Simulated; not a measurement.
# CH3Cl2Si (SMILES [CH2][SiH](Cl)Cl): UHF/3-21G

Aim: the vertical ionisation energy of CH3Cl2Si at UHF/3-21G, from 2 runs. 

The results are computed with an electronic-structure code.

58 further runs of the same task are left out: 2 that didn't finish, 56 set aside as unsound or not needed. Runs told in other sessions of the task aren't counted.

## Step 1: The structure to begin with

The species is CH3Cl2Si (7 atoms), meant as a doublet with charge 0. SMILES: `[CH2][SiH](Cl)Cl`. Geometry: relaxed at PBE0-D4/def2-TZVP. This is one conformer, not always the lowest.

Bond lengths: C1–Si2 1.823 Å, Si2–Cl3 2.049 Å, Si2–Cl4 2.049 Å, C1–H5 1.085 Å, C1–H6 1.085 Å, Si2–H7 1.475 Å. Angles: C1–Si2–Cl3 110.0°, C1–Si2–Cl4 110.0°, Cl3–Si2–Cl4 107.9°, C1–Si2–H7 112.5°, Cl3–Si2–H7 108.1°, Cl4–Si2–H7 108.2°, Si2–C1–H5 122.1°, Si2–C1–H6 122.1°, H5–C1–H6 115.8°.

## Step 2: A single-point energy at UHF/3-21G

Contents of input.yaml:

```yaml
crystal:
  periodic: [false, false, false]
  atoms:
    - symbol: C
      position_ang: [-0.692700, 0.892600, 0.197500]
    - symbol: Si
      position_ang: [0.466300, -0.499500, -0.003900]
    - symbol: Cl
      position_ang: [1.593800, -0.235400, -1.694300]
    - symbol: Cl
      position_ang: [-0.574000, -2.252500, -0.209200]
    - symbol: H
      position_ang: [-1.447700, 1.127200, -0.545500]
    - symbol: H
      position_ang: [-0.668800, 1.540600, 1.067500]
    - symbol: H
      position_ang: [1.384500, -0.641000, 1.142000]
basis:
  gaussian: {orbitals: 3-21G.json}
magnetization: {spin_polarized: true, initial_magnetization: 1}
hamiltonian: {xc: hf}
accuracy: high
output: {orbitals: {seedname: orbitals}}
```

The basis set 3-21G is read from a file made from the Basis Set Exchange's data (not shown).

The run is started by

```bash
$ dft run input.yaml --threads 1 --pin off --max-ram 3480MiB --events-out events.jsonl --progress --plain --runs-dir runs
```

Output:

```text
Warning: RAYON_NUM_THREADS=1 ignored (pool sized by the plan → 1); use --threads N
Functional definition: HF
  name "HF"
  exchange = exact_x
  correlation = 0
1226 factors; integrals over basis functions are off by at most 5.5e-9 eV
mean field evaluation 1: about -33779.4927 eV, gradient 1.3e1 eV
mean field evaluation 2: about -33779.6885 eV, gradient 1.3e1 eV
mean field evaluation 4: about -33781.0600 eV, gradient 1.3e0 eV
mean field evaluation 8: about -33781.0892 eV, gradient 7.4e-2 eV
mean field evaluation 16: about -33781.0893 eV, gradient 6.4e-7 eV
mean field -33781.08933889 eV, -1241.4321355596 hartree, gradient 3.9e-8 eV, S^2 0.760817; 0 other end points of the search recorded, 0 dependent functions left out
reference -33781.08933889 eV, -1241.4321355596 hartree; 29, 28 occupied and 25, 26 virtual orbitals, 1226 factors
Total energy: -33781.08933889 eV, -1241.4321355596 hartree
```

Wall time 1.1 s (1 thread of Arm Neoverse V2, shared host); peak memory 0.17 GiB.

## Step 3: The singlet cation at the same level

Contents of run.yaml:

```yaml
crystal:
  periodic: [false, false, false]
  atoms:
    - symbol: C
      position_ang: [-0.692700, 0.892600, 0.197500]
    - symbol: Si
      position_ang: [0.466300, -0.499500, -0.003900]
    - symbol: Cl
      position_ang: [1.593800, -0.235400, -1.694300]
    - symbol: Cl
      position_ang: [-0.574000, -2.252500, -0.209200]
    - symbol: H
      position_ang: [-1.447700, 1.127200, -0.545500]
    - symbol: H
      position_ang: [-0.668800, 1.540600, 1.067500]
    - symbol: H
      position_ang: [1.384500, -0.641000, 1.142000]
basis:
  gaussian:
    orbitals: 3-21G.json
accuracy: high
output:
  orbitals: {seedname: orbitals}
total_charge: 1
hamiltonian:
  xc: hf
```

The basis set 3-21G is read from a file made from the Basis Set Exchange's data (not shown).

The run is started by

```bash
$ dft run run.yaml --threads 1 --pin off --max-ram 3480MiB --events-out events.jsonl --progress --plain --runs-dir runs
```

Output:

```text
Warning: RAYON_NUM_THREADS=1 ignored (pool sized by the plan → 1); use --threads N
[... 4 set-up lines as earlier in the session ...]
1225 factors; integrals over basis functions are off by at most 5.5e-9 eV
mean field evaluation 1: about -33768.3738 eV, gradient 2.6e1 eV
mean field evaluation 2: about -33768.5628 eV, gradient 2.6e1 eV
mean field evaluation 4: about -33771.0372 eV, gradient 1.8e0 eV
mean field evaluation 8: about -33771.0703 eV, gradient 1.1e-1 eV
mean field evaluation 16: about -33771.0705 eV, gradient 2.0e-8 eV
mean field -33771.07045858 eV, -1241.0639484990 hartree, gradient 2.0e-8 eV, S^2 0.000000; 0 other end points of the search recorded, 0 dependent functions left out
reference -33771.07045858 eV, -1241.0639484990 hartree; 28, 28 occupied and 26, 26 virtual orbitals, 1225 factors
Total energy: -33771.07045858 eV, -1241.0639484990 hartree
```

Run time: 0.76 s. Hardware: 1 thread of Arm Neoverse V2, shared host; peak memory 0.13 GiB.

## Step 4: Summary of results

Level: UHF/3-21G.

```
                                            quantity           value
                      doublet CH3Cl2Si: total energy  -1241.43214 Eh
doublet CH3Cl2Si: HOMO energy (highest over α and β)       -11.64 eV
 doublet CH3Cl2Si: LUMO energy (lowest over α and β)         1.17 eV
                              doublet CH3Cl2Si: ⟨S²⟩           0.761
                        singlet cation: total energy  -1241.06395 Eh
                         singlet cation: HOMO energy       -17.60 eV
                         singlet cation: LUMO energy        -8.41 eV
                       singlet cation: HOMO–LUMO gap         9.20 eV
  vertical ionisation energy (to the singlet cation)       10.019 eV
```

In words: Removing an electron at fixed nuclei costs 10.02 eV (231 kcal/mol).
